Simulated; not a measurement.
**U-wB97M-V/STO-3G run of CH4N (SMILES [CH2]N)**

What is the electronic atomisation energy of CH4N at U-wB97M-V/STO-3G? 

The results are computed with an electronic-structure code.

44 further runs of the same task are left out: 1 that didn't finish, 43 set aside as unsound or not needed.

## (1) The system as given

CH4N has 6 atoms, charge 0, and is taken as a doublet. As SMILES, `[CH2]N`. The shape is that of a PBE0-D4/def2-TZVP optimisation. This is one conformer, not always the lowest.

Bond lengths: C1–N2 1.386 Å, C1–H3 1.082 Å, C1–H4 1.082 Å, N2–H5 1.008 Å, N2–H6 1.008 Å. Angles: C1–N2–H5 115.5°, C1–N2–H6 115.5°, N2–C1–H3 116.9°, N2–C1–H4 116.8°, H5–N2–H6 111.4°, H3–C1–H4 118.6°.

## (2) The energy at U-wB97M-V/STO-3G

molecule.yaml

```yaml
crystal:
  periodic: [false, false, false]
  atoms:
    - symbol: C
      position_ang: [-0.319900, -0.571400, -0.195400]
    - symbol: "N"
      position_ang: [0.368400, 0.544400, 0.254100]
    - symbol: H
      position_ang: [-1.285500, -0.763000, 0.252600]
    - symbol: H
      position_ang: [0.275200, -1.412900, -0.523600]
    - symbol: H
      position_ang: [1.200400, 0.778600, -0.264400]
    - symbol: H
      position_ang: [-0.196500, 1.360300, 0.430400]
basis:
  gaussian: {orbitals: STO-3G}
magnetization: {spin_polarized: true, initial_magnetization: 1}
hamiltonian: {xc: {name: wB97M-V}}
accuracy: high
```

On the command line:

```
$ dft run molecule.yaml --threads 1 --pin off --max-ram 2610MiB --events-out events.jsonl --progress --plain --runs-dir runs
```

What it wrote:

```text
Warning: RAYON_NUM_THREADS=1 ignored (pool sized by the plan → 1); use --threads N
Functional definition: wB97M-V
  name "wB97M-V"
  parameter omega = 0.3/bohr
  parameter cx = 0.15
  parameter cx01 = 1.007
  parameter cx10 = 0.259
  parameter css00 = 0.443
  parameter css04 = -1.437
  parameter css10 = -4.535
  parameter css20 = -3.390
  parameter css43 = 4.278
  parameter cos00 = 1.000
  parameter cos10 = 1.358
  parameter cos20 = 2.924
  parameter cos21 = -8.812
  parameter cos60 = -1.390
  parameter cos61 = 9.142
  parameter b = 6.0
  parameter c = 0.01
  gx(w, u) = 1 - cx + cx01*u + cx10*w
  gss(w, u) = css00 + css04*u^4 + css10*w + css20*w^2 + css43*w^4*u^3
  gos(w, u) = cos00 + cos10*w + (cos20 + cos21*u)*w^2 + (cos60 + cos61*u)*w^6
  exchange = spin_sum(e_x_unif_sr(omega)*gx(b97_w, b97_u_x)) + cx*exact_x_sr(omega) + exact_x_lr(omega)
  correlation = spin_sum(e_c_pw_mod_same_spin*gss(b97_w, b97_u_same))
      + integral(e_c_pw_mod_opposite_spin*gos(b97_w_opposite, b97_u_opposite)) + vv10(b, c)
231 factors; integrals over basis functions are off by at most 7.9e-9 eV
129 factors; integrals over basis functions are off by at most 5.8e-10 eV
mean field evaluation 1: about -2556.0726 eV, gradient 5.1e0 eV
mean field evaluation 2: about -2556.2837 eV, gradient 1.4e0 eV
mean field evaluation 4: about -2556.3028 eV, gradient 1.6e-1 eV
mean field evaluation 8: about -2556.2696 eV, gradient 9.6e-3 eV
mean field evaluation 16: about -2556.2696 eV, gradient 1.8e-7 eV
mean field -2556.26961954 eV, -93.9411758164 hartree, gradient 2.2e-8 eV, S^2 0.751773; 0 other end points of the search recorded, 0 dependent functions left out
reference -2556.26962181 eV, -93.9411758998 hartree; 9, 8 occupied and 5, 6 virtual orbitals, 231 factors
Total energy: -2556.26962181 eV, -93.9411758998 hartree
```

It took 18 s on 1 thread of Arm Neoverse V1, shared host; peak memory 0.43 GiB.

## (3) The C atom at the same level

molecule.yaml

```yaml
crystal:
  periodic: [false, false, false]
  atoms:
    - {symbol: C, position_ang: [0.000000, 0.000000, 0.000000]}
basis:
  gaussian:
    orbitals: STO-3G
total_charge: 0
magnetization:
  spin_polarized: true
  initial_magnetization: 2
hamiltonian:
  xc: {name: wB97M-V}
accuracy: high
```

Run the same way, it converges to -37.34862 Eh (log not shown).

## (4) The H atom

job.yaml

```yaml
crystal:
  periodic: [false, false, false]
  atoms:
    - {symbol: H, position_ang: [0.000000, 0.000000, 0.000000]}
basis:
  gaussian: {orbitals: STO-3G}
magnetization: {spin_polarized: true, initial_magnetization: 1}
hamiltonian: {xc: {name: wB97M-V}}
accuracy: high
```

Run the same way, it converges to -0.45654 Eh (log not shown).

## (5) The N atom at the same level

run.yaml

```yaml
crystal:
  periodic: [false, false, false]
  atoms:
    - {symbol: N, position_ang: [0.000000, 0.000000, 0.000000]}
basis:
  gaussian:
    orbitals: STO-3G
magnetization:
  spin_polarized: true
  initial_magnetization: 3
hamiltonian:
  xc: {name: wB97M-V}
accuracy: high
```

Run the same way, it converges to -53.89131 Eh (log not shown).

## (6) Results

At U-wB97M-V/STO-3G:

| quantity | value |
| --- | --- |
| molecule: total energy | -93.94118 Eh |
| molecule: ⟨S²⟩ | 0.752 |
| C atom: total energy | -37.34862 Eh |
| C atom: ⟨S²⟩ | 2.000 |
| H atom: total energy | -0.45654 Eh |
| H atom: ⟨S²⟩ | 0.750 |
| N atom: total energy | -53.89131 Eh |
| N atom: ⟨S²⟩ | 3.750 |
| electronic atomisation energy | 23.812 eV |

**Reading.** Taking the molecule apart into free atoms costs 23.81 eV (2298 kJ/mol), before zero-point energy and without spin-orbit coupling. In a minimal basis such a difference can be off by several eV, whatever the method.
